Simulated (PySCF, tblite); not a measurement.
# FGeH₅O, a complex of two parts: NMR shifts, interaction energy, infrared bands, spin-spin couplings and core binding energies, part 3 of 4

tblite 0.8.0 and PySCF 2.14.0. Atoms count from 0, parts from 1.

## 6. Interaction energy: wB97M-D3(BJ)/def2-TZVPD

The job: settings as JSON, then the geometry in Å.

```
{"job": {"kind": "inter", "xc": "wB97M-D3(BJ)", "basis": "def2-TZVPD", "pairs": false}, "charge": 0, "multiplicity": 1, "parts": [{"atoms": "0-4", "charge": 0, "multiplicity": 1}, {"atoms": "5-7", "charge": 0, "multiplicity": 1}]}
Ge    -0.001783    -0.130462    -0.146471
F      0.265785     1.326128     0.804064
H      0.250521    -1.307446     0.796256
H      1.034772    -0.037588    -1.274910
H     -1.440262    -0.043899    -0.661157
O     -1.775917     0.447716     2.519957
H     -1.110824     1.087667     2.238960
H     -2.598510     0.940085     2.563756
```

Level: wB97M-D3(BJ)/def2-TZVPD interaction energy, counterpoise and uncorrected, gas phase.

The log of the run:

```text
part 1, own basis, geometry of the cluster
coarse grid: 20136 points
cycle   1  E = -2178.6602311913  dE = -7.325e-01  |g| = 8.299e-01  |ddm| = 1.656e+00
cycle   2  E = -2178.6237074504  dE =  3.652e-02  |g| = 1.052e+00  |ddm| = 9.157e-01
cycle   3  E = -2178.7487205900  dE = -1.250e-01  |g| = 6.904e-02  |ddm| = 4.549e-01
cycle   4  E = -2178.7491753939  dE = -4.548e-04  |g| = 3.019e-02  |ddm| = 4.756e-02
cycle   5  E = -2178.7492898766  dE = -1.145e-04  |g| = 2.950e-03  |ddm| = 1.809e-02
cycle   6  E = -2178.7492927733  dE = -2.897e-06  |g| = 5.726e-04  |ddm| = 5.705e-03
final grid: 40760 points
cycle   7  E = -2178.7491037039  dE = -2.020e-07  |g| = 5.448e-04  |ddm| = 1.753e-03
cycle   8  E = -2178.7491036950  dE =  8.972e-09  |g| = 6.432e-04  |ddm| = 5.099e-04
cycle   9  E = -2178.7491037498  dE = -5.483e-08  |g| = 2.960e-05  |ddm| = 2.500e-04
cycle  10  E = -2178.7491037502  dE = -3.765e-10  |g| = 2.045e-05  |ddm| = 5.385e-05
converged SCF energy = -2178.7491037502

part 2, own basis, geometry of the cluster
coarse grid: 10128 points
cycle   1  E = -76.4117366527  dE = -7.688e-02  |g| = 5.870e-01  |ddm| = 8.987e-01
cycle   2  E = -76.4085625738  dE =  3.174e-03  |g| = 6.468e-01  |ddm| = 5.042e-01
cycle   3  E = -76.4759325280  dE = -6.737e-02  |g| = 2.731e-02  |ddm| = 2.377e-01
cycle   4  E = -76.4760578386  dE = -1.253e-04  |g| = 5.506e-03  |ddm| = 1.611e-02
cycle   5  E = -76.4760665276  dE = -8.689e-06  |g| = 8.232e-04  |ddm| = 5.842e-03
final grid: 21952 points
cycle   6  E = -76.4760469660  dE = -1.978e-07  |g| = 5.813e-04  |ddm| = 1.300e-03
cycle   7  E = -76.4760469728  dE = -6.812e-09  |g| = 6.431e-04  |ddm| = 6.382e-04
cycle   8  E = -76.4760470358  dE = -6.301e-08  |g| = 3.192e-05  |ddm| = 2.224e-04
cycle   9  E = -76.4760470366  dE = -8.158e-10  |g| = 4.178e-06  |ddm| = 1.091e-04
converged SCF energy = -76.4760470366

part 1, own basis, relaxed alone
coarse grid: 20136 points
cycle   1  E = -2178.6621972352  dE = -7.217e-01  |g| = 8.247e-01  |ddm| = 1.661e+00
cycle   2  E = -2178.6285804993  dE =  3.362e-02  |g| = 1.037e+00  |ddm| = 9.093e-01
cycle   3  E = -2178.7486938109  dE = -1.201e-01  |g| = 6.644e-02  |ddm| = 4.504e-01
cycle   4  E = -2178.7491201628  dE = -4.264e-04  |g| = 2.958e-02  |ddm| = 4.613e-02
cycle   5  E = -2178.7492296372  dE = -1.095e-04  |g| = 2.968e-03  |ddm| = 1.786e-02
cycle   6  E = -2178.7492324829  dE = -2.846e-06  |g| = 5.578e-04  |ddm| = 5.626e-03
final grid: 40760 points
cycle   7  E = -2178.7492108523  dE = -1.806e-07  |g| = 5.324e-04  |ddm| = 1.556e-03
cycle   8  E = -2178.7492108443  dE =  8.069e-09  |g| = 6.292e-04  |ddm| = 4.841e-04
cycle   9  E = -2178.7492108964  dE = -5.211e-08  |g| = 2.666e-05  |ddm| = 2.440e-04
cycle  10  E = -2178.7492108968  dE = -3.829e-10  |g| = 1.733e-05  |ddm| = 5.229e-05
converged SCF energy = -2178.7492108968

part 2, own basis, relaxed alone
coarse grid: 10128 points
cycle   1  E = -76.4117213141  dE = -7.359e-02  |g| = 5.873e-01  |ddm| = 8.996e-01
cycle   2  E = -76.4087644172  dE =  2.957e-03  |g| = 6.460e-01  |ddm| = 5.038e-01
cycle   3  E = -76.4759315451  dE = -6.717e-02  |g| = 2.733e-02  |ddm| = 2.374e-01
cycle   4  E = -76.4760568467  dE = -1.253e-04  |g| = 5.496e-03  |ddm| = 1.606e-02
cycle   5  E = -76.4760655225  dE = -8.676e-06  |g| = 8.200e-04  |ddm| = 5.822e-03
final grid: 21952 points
cycle   6  E = -76.4760615285  dE = -1.970e-07  |g| = 5.841e-04  |ddm| = 1.370e-03
cycle   7  E = -76.4760615354  dE = -6.866e-09  |g| = 6.462e-04  |ddm| = 6.455e-04
cycle   8  E = -76.4760615990  dE = -6.355e-08  |g| = 3.198e-05  |ddm| = 2.235e-04
cycle   9  E = -76.4760615998  dE = -8.259e-10  |g| = 4.146e-06  |ddm| = 1.101e-04
converged SCF energy = -76.4760615998

cluster
final grid: 62712 points
cycle   1  E = -2255.2307210823  dE = -3.332e-03  |g| = 2.088e-02  |ddm| = 2.413e-01
cycle   2  E = -2255.2309518061  dE = -2.307e-04  |g| = 1.094e-02  |ddm| = 4.549e-02
cycle   3  E = -2255.2309803378  dE = -2.853e-05  |g| = 6.415e-03  |ddm| = 1.119e-02
cycle   4  E = -2255.2309913885  dE = -1.105e-05  |g| = 8.201e-04  |ddm| = 7.279e-03
cycle   5  E = -2255.2309917336  dE = -3.451e-07  |g| = 2.708e-04  |ddm| = 1.271e-03
cycle   6  E = -2255.2309917560  dE = -2.242e-08  |g| = 1.496e-04  |ddm| = 3.777e-04
cycle   7  E = -2255.2309917602  dE = -4.243e-09  |g| = 1.482e-05  |ddm| = 1.712e-04
cycle   8  E = -2255.2309917604  dE = -2.256e-10  |g| = 4.645e-06  |ddm| = 4.364e-05
converged SCF energy = -2255.2309917604

part 1 in the basis of the cluster
final grid: 62712 points
cycle   1  E = -2178.7492312150  dE = -1.292e-04  |g| = 1.846e-03  |ddm| = 1.880e-01
cycle   2  E = -2178.7492331725  dE = -1.958e-06  |g| = 3.656e-04  |ddm| = 2.290e-02
cycle   3  E = -2178.7492332347  dE = -6.219e-08  |g| = 2.838e-04  |ddm| = 3.968e-03
cycle   4  E = -2178.7492332417  dE = -7.037e-09  |g| = 2.552e-05  |ddm| = 3.150e-04
cycle   5  E = -2178.7492332419  dE = -2.083e-10  |g| = 1.816e-05  |ddm| = 1.081e-04
converged SCF energy = -2178.7492332419

part 2 in the basis of the cluster
final grid: 62712 points
cycle   1  E = -76.4761095275  dE = -6.431e-05  |g| = 1.597e-03  |ddm| = 1.182e-01
cycle   2  E = -76.4761109841  dE = -1.457e-06  |g| = 3.018e-04  |ddm| = 1.669e-02
cycle   3  E = -76.4761110444  dE = -6.030e-08  |g| = 1.144e-04  |ddm| = 3.355e-03
cycle   4  E = -76.4761110466  dE = -2.145e-09  |g| = 3.223e-05  |ddm| = 1.149e-04
cycle   5  E = -76.4761110468  dE = -2.524e-10  |g| = 2.278e-06  |ddm| = 8.023e-05
converged SCF energy = -76.4761110468

Interaction energy (kcal/mol)
  counterpoise       -4.581
  uncorrected        -4.704
  dispersion part    -1.037
  deformation         0.078
  binding            -4.503

Decomposition of the uncorrected value (kcal/mol)
  electrostatic      -7.685
  Pauli               6.278
  orbital            -2.261
  dispersion         -1.037

Charge of each part in the cluster: 0.005 -0.005
```

Wall time 49 s (1 thread of Arm Neoverse N1, shared host); peak memory 0.91 GiB.

Contacts at this geometry (a selection, picked against the atoms' radii; other short pairs can be missing):

| atoms | distance (Å) | kind (by distance and angle) | angle (°) |
| --- | --- | --- | --- |
| H6···F1 | 2.00 | hydrogen bond | 140 |
| Ge0···O5 | 3.25 | tetrel bond | 164 |

The decomposition goes in steps from the parts' own densities: electrostatics between them unchanged, then the rise on making their orbitals orthogonal (called Pauli here; it holds the exchange-correlation between the parts too, so it can be small or negative at long range), then orbital relaxation, then the dispersion term. Charges of the parts share the cluster's density out in proportion to the parts' own densities.

The SCF energies in the log hold no dispersion term; the tabulated energies do.

The parts:

```
part     SMILES  deformation (kcal/mol)  HOMO alone (eV)  charge in the cluster (e)
   1  [F][GeH3]                    0.07           -12.09                      0.005
   2          O                    0.01           -11.73                     -0.005
```

## 7. Interaction energy: PBE0-D3(BJ)/def2-TZVPD

The job: settings as JSON, then the geometry in Å.

```
{"job": {"kind": "inter", "xc": "PBE0", "basis": "def2-TZVPD", "disp": "d3bj"}, "charge": 0, "multiplicity": 1, "parts": [{"atoms": "0-4", "charge": 0, "multiplicity": 1}, {"atoms": "5-7", "charge": 0, "multiplicity": 1}]}
Ge    -0.001783    -0.130462    -0.146471
F      0.265785     1.326128     0.804064
H      0.250521    -1.307446     0.796256
H      1.034772    -0.037588    -1.274910
H     -1.440262    -0.043899    -0.661157
O     -1.775917     0.447716     2.519957
H     -1.110824     1.087667     2.238960
H     -2.598510     0.940085     2.563756
```

Level: PBE0-D3(BJ)/def2-TZVPD interaction energy, counterpoise and uncorrected, gas phase.

The log of the run:

```text
part 1, own basis, geometry of the cluster
coarse grid: 20136 points
cycle   1  E = -2178.2678697653  dE = -6.490e-01  |g| = 8.683e-01  |ddm| = 1.645e+00
cycle   2  E = -2178.0738047209  dE =  1.941e-01  |g| = 1.459e+00  |ddm| = 1.128e+00
cycle   3  E = -2178.3516823889  dE = -2.779e-01  |g| = 1.841e-01  |ddm| = 7.221e-01
cycle   4  E = -2178.3556257002  dE = -3.943e-03  |g| = 2.725e-02  |ddm| = 1.030e-01
cycle   5  E = -2178.3556988686  dE = -7.317e-05  |g| = 3.233e-03  |ddm| = 1.347e-02
cycle   6  E = -2178.3557007649  dE = -1.896e-06  |g| = 2.340e-04  |ddm| = 1.979e-03
final grid: 40760 points
cycle   7  E = -2178.3555683372  dE = -1.310e-07  |g| = 2.885e-04  |ddm| = 1.079e-03
cycle   8  E = -2178.3555683201  dE =  1.717e-08  |g| = 4.506e-04  |ddm| = 3.183e-04
cycle   9  E = -2178.3555683499  dE = -2.982e-08  |g| = 3.124e-05  |ddm| = 1.994e-04
cycle  10  E = -2178.3555683501  dE = -1.696e-10  |g| = 6.169e-06  |ddm| = 2.385e-05
converged SCF energy = -2178.3555683501

part 2, own basis, geometry of the cluster
coarse grid: 2328 points
cycle   1  E = -76.3043375043  dE = -7.140e-03  |g| = 6.572e-01  |ddm| = 9.009e-01
cycle   2  E = -76.1875146738  dE =  1.168e-01  |g| = 1.037e+00  |ddm| = 7.269e-01
cycle   3  E = -76.3820209962  dE = -1.945e-01  |g| = 3.139e-02  |ddm| = 4.406e-01
cycle   4  E = -76.3822042183  dE = -1.832e-04  |g| = 5.884e-03  |ddm| = 1.611e-02
cycle   5  E = -76.3822093922  dE = -5.174e-06  |g| = 7.878e-04  |ddm| = 2.511e-03
final grid: 21952 points
cycle   6  E = -76.3808709634  dE = -1.466e-05  |g| = 3.106e-03  |ddm| = 8.095e-03
cycle   7  E = -76.3808694253  dE =  1.538e-06  |g| = 4.215e-03  |ddm| = 2.849e-03
cycle   8  E = -76.3808723456  dE = -2.920e-06  |g| = 2.625e-04  |ddm| = 1.763e-03
cycle   9  E = -76.3808723571  dE = -1.151e-08  |g| = 2.195e-05  |ddm| = 1.064e-04
cycle  10  E = -76.3808723572  dE = -9.062e-11  |g| = 3.139e-06  |ddm| = 1.223e-05
converged SCF energy = -76.3808723572

part 1, own basis, relaxed alone
coarse grid: 20136 points
cycle   1  E = -2178.2698655589  dE = -6.398e-01  |g| = 8.634e-01  |ddm| = 1.650e+00
cycle   2  E = -2178.0882558716  dE =  1.816e-01  |g| = 1.430e+00  |ddm| = 1.114e+00
cycle   3  E = -2178.3519592975  dE = -2.637e-01  |g| = 1.779e-01  |ddm| = 7.091e-01
cycle   4  E = -2178.3556566400  dE = -3.697e-03  |g| = 2.608e-02  |ddm| = 9.940e-02
cycle   5  E = -2178.3557237167  dE = -6.708e-05  |g| = 3.032e-03  |ddm| = 1.295e-02
cycle   6  E = -2178.3557253818  dE = -1.665e-06  |g| = 2.458e-04  |ddm| = 1.845e-03
final grid: 40760 points
cycle   7  E = -2178.3557924141  dE = -1.186e-07  |g| = 1.644e-04  |ddm| = 1.303e-03
cycle   8  E = -2178.3557924129  dE =  1.270e-09  |g| = 1.916e-04  |ddm| = 1.865e-04
cycle   9  E = -2178.3557924183  dE = -5.418e-09  |g| = 4.584e-05  |ddm| = 1.007e-04
cycle  10  E = -2178.3557924186  dE = -2.951e-10  |g| = 6.418e-06  |ddm| = 2.555e-05
converged SCF energy = -2178.3557924186

part 2, own basis, relaxed alone
coarse grid: 2328 points
cycle   1  E = -76.3044130282  dE = -4.571e-03  |g| = 6.572e-01  |ddm| = 9.013e-01
cycle   2  E = -76.1883358653  dE =  1.161e-01  |g| = 1.036e+00  |ddm| = 7.255e-01
cycle   3  E = -76.3820162310  dE = -1.937e-01  |g| = 3.129e-02  |ddm| = 4.396e-01
cycle   4  E = -76.3821981034  dE = -1.819e-04  |g| = 5.862e-03  |ddm| = 1.605e-02
cycle   5  E = -76.3822032409  dE = -5.137e-06  |g| = 7.848e-04  |ddm| = 2.509e-03
final grid: 21952 points
cycle   6  E = -76.3808965582  dE = -1.505e-05  |g| = 3.437e-03  |ddm| = 9.290e-03
cycle   7  E = -76.3808946081  dE =  1.950e-06  |g| = 4.735e-03  |ddm| = 3.309e-03
cycle   8  E = -76.3808982969  dE = -3.689e-06  |g| = 2.505e-04  |ddm| = 1.957e-03
cycle   9  E = -76.3808983074  dE = -1.051e-08  |g| = 2.376e-05  |ddm| = 1.096e-04
cycle  10  E = -76.3808983075  dE = -1.099e-10  |g| = 3.288e-06  |ddm| = 1.502e-05
converged SCF energy = -76.3808983075

cluster
final grid: 62712 points
cycle   1  E = -2254.7426838061  dE = -3.703e-03  |g| = 1.670e-02  |ddm| = 2.954e-01
cycle   2  E = -2254.7427311942  dE = -4.739e-05  |g| = 1.509e-02  |ddm| = 2.899e-02
cycle   3  E = -2254.7427644495  dE = -3.326e-05  |g| = 5.104e-03  |ddm| = 8.683e-03
cycle   4  E = -2254.7427686397  dE = -4.190e-06  |g| = 8.201e-04  |ddm| = 2.597e-03
cycle   5  E = -2254.7427687161  dE = -7.640e-08  |g| = 6.487e-04  |ddm| = 8.943e-04
cycle   6  E = -2254.7427687717  dE = -5.552e-08  |g| = 8.088e-05  |ddm| = 3.158e-04
cycle   7  E = -2254.7427687724  dE = -7.349e-10  |g| = 3.363e-05  |ddm| = 6.171e-05
cycle   8  E = -2254.7427687725  dE = -1.141e-10  |g| = 3.527e-06  |ddm| = 1.869e-05
converged SCF energy = -2254.7427687725

part 1 in the basis of the cluster
final grid: 62712 points
cycle   1  E = -2178.3556946936  dE = -1.301e-04  |g| = 6.434e-04  |ddm| = 2.140e-01
cycle   2  E = -2178.3556948733  dE = -1.798e-07  |g| = 3.143e-04  |ddm| = 9.328e-03
cycle   3  E = -2178.3556948775  dE = -4.119e-09  |g| = 1.958e-04  |ddm| = 5.098e-04
cycle   4  E = -2178.3556948808  dE = -3.357e-09  |g| = 4.642e-05  |ddm| = 2.089e-04
cycle   5  E = -2178.3556948811  dE = -2.851e-10  |g| = 4.658e-06  |ddm| = 2.234e-05
converged SCF energy = -2178.3556948811

part 2 in the basis of the cluster
final grid: 62712 points
cycle   1  E = -76.3809345102  dE = -6.358e-05  |g| = 6.041e-04  |ddm| = 1.280e-01
cycle   2  E = -76.3809347053  dE = -1.951e-07  |g| = 1.550e-04  |ddm| = 6.416e-03
cycle   3  E = -76.3809347033  dE =  1.946e-09  |g| = 2.044e-04  |ddm| = 4.691e-04
cycle   4  E = -76.3809347103  dE = -6.940e-09  |g| = 7.741e-06  |ddm| = 9.192e-05
cycle   5  E = -76.3809347103  dE = -1.025e-11  |g| = 8.218e-07  |ddm| = 5.959e-06
converged SCF energy = -76.3809347103

Interaction energy (kcal/mol)
  counterpoise       -4.630
  uncorrected        -4.752
  dispersion part    -0.778
  deformation         0.157
  binding            -4.473

Decomposition of the uncorrected value (kcal/mol)
  electrostatic      -7.376
  Pauli               5.779
  orbital            -2.377
  dispersion         -0.778

Charge of each part in the cluster: 0.005 -0.005
```

It took 23 s on 1 thread of Arm Neoverse N1, shared host; peak memory 0.91 GiB.

In short: -4.63 kcal/mol with counterpoise, basis-set superposition error 0.12.

## 8. Infrared spectrum: PBE0-D3(BJ)/def2-SVPD

The job: settings as JSON, then the geometry in Å.

```
{"job": {"kind": "irdft", "xc": "PBE0", "basis": "def2-SVPD", "disp": "d3bj", "grid": 2}, "charge": 0, "multiplicity": 1, "parts": [{"atoms": "0-4", "charge": 0, "multiplicity": 1}, {"atoms": "5-7", "charge": 0, "multiplicity": 1}]}
Ge    -0.001783    -0.130462    -0.146471
F      0.265785     1.326128     0.804064
H      0.250521    -1.307446     0.796256
H      1.034772    -0.037588    -1.274910
H     -1.440262    -0.043899    -0.661157
O     -1.775917     0.447716     2.519957
H     -1.110824     1.087667     2.238960
H     -2.598510     0.940085     2.563756
```

Method: PBE0-D3(BJ)/def2-SVPD harmonic vibrations by differences of gradients, gas phase.

The log of the run:

```text
coarse grid: 30256 points
cycle   1  E = -2254.1568121122  dE = -6.855e-01  |g| = 8.585e-01  |ddm| = 2.646e+00
cycle   2  E = -2253.9663078690  dE =  1.905e-01  |g| = 1.358e+00  |ddm| = 1.568e+00
cycle   3  E = -2254.2800757437  dE = -3.138e-01  |g| = 1.035e-01  |ddm| = 9.280e-01
cycle   4  E = -2254.2814388644  dE = -1.363e-03  |g| = 3.957e-02  |ddm| = 1.132e-01
cycle   5  E = -2254.2816489265  dE = -2.101e-04  |g| = 1.275e-02  |ddm| = 3.164e-02
cycle   6  E = -2254.2816745624  dE = -2.564e-05  |g| = 2.241e-03  |ddm| = 9.197e-03
cycle   7  E = -2254.2816752583  dE = -6.958e-07  |g| = 2.318e-04  |ddm| = 1.872e-03
final grid: 62712 points
cycle   8  E = -2254.2816955599  dE = -3.178e-08  |g| = 3.107e-04  |ddm| = 1.868e-03
cycle   9  E = -2254.2816955398  dE =  2.011e-08  |g| = 4.558e-04  |ddm| = 4.844e-04
cycle  10  E = -2254.2816955776  dE = -3.782e-08  |g| = 1.514e-05  |ddm| = 2.905e-04
cycle  11  E = -2254.2816955776  dE = -3.729e-11  |g| = 7.337e-06  |ddm| = 1.478e-05
converged SCF energy = -2254.2816955776

mode    cm-1     km/mol
  1      31.5     16.86
  2      89.6     71.23
  3     131.2     24.29
  4     154.6     31.75
  5     237.4     83.24
  6     435.7    220.09
  7     632.0     34.46
  8     634.8     33.39
  9     675.7     94.31
 10     861.6     49.41
 11     868.8     58.75
 12     874.8     55.59
 13    1608.2     68.11
 14    2181.5     75.25
 15    2204.6     65.58
 16    2217.0     86.29
 17    3832.7     81.72
 18    3972.3    112.96
```

Run time: 8 min. Hardware: 1 thread of Arm Neoverse N1, shared host; peak memory 0.8 GiB.

The strongest bands and the atoms that carry them:

```csv
cm⁻¹,km/mol,atoms
237,83.2,"H7 47 %, H6 45 %"
436,220.1,H6 92 %
676,94.3,"F1 76 %, Ge0 22 %"
2217,86.3,"H2 76 %, H4 22 %"
3833,81.7,"H6 79 %, H7 17 %"
3972,113.0,"H7 78 %, H6 15 %"
```

Strongest bands of the parts alone (cm⁻¹, km/mol): part 1: 706 (107), 2196 (109), 2196 (109); part 2: 1598 (79), 3888 (8), 3997 (78).

On forming the cluster at 298.15 K and 1 atm (harmonic, kcal/mol): zero-point energy +1.43, all enthalpy terms beyond the electronic energy +1.40, −TΔS +6.75.

(Continued in part 4 of 4.)
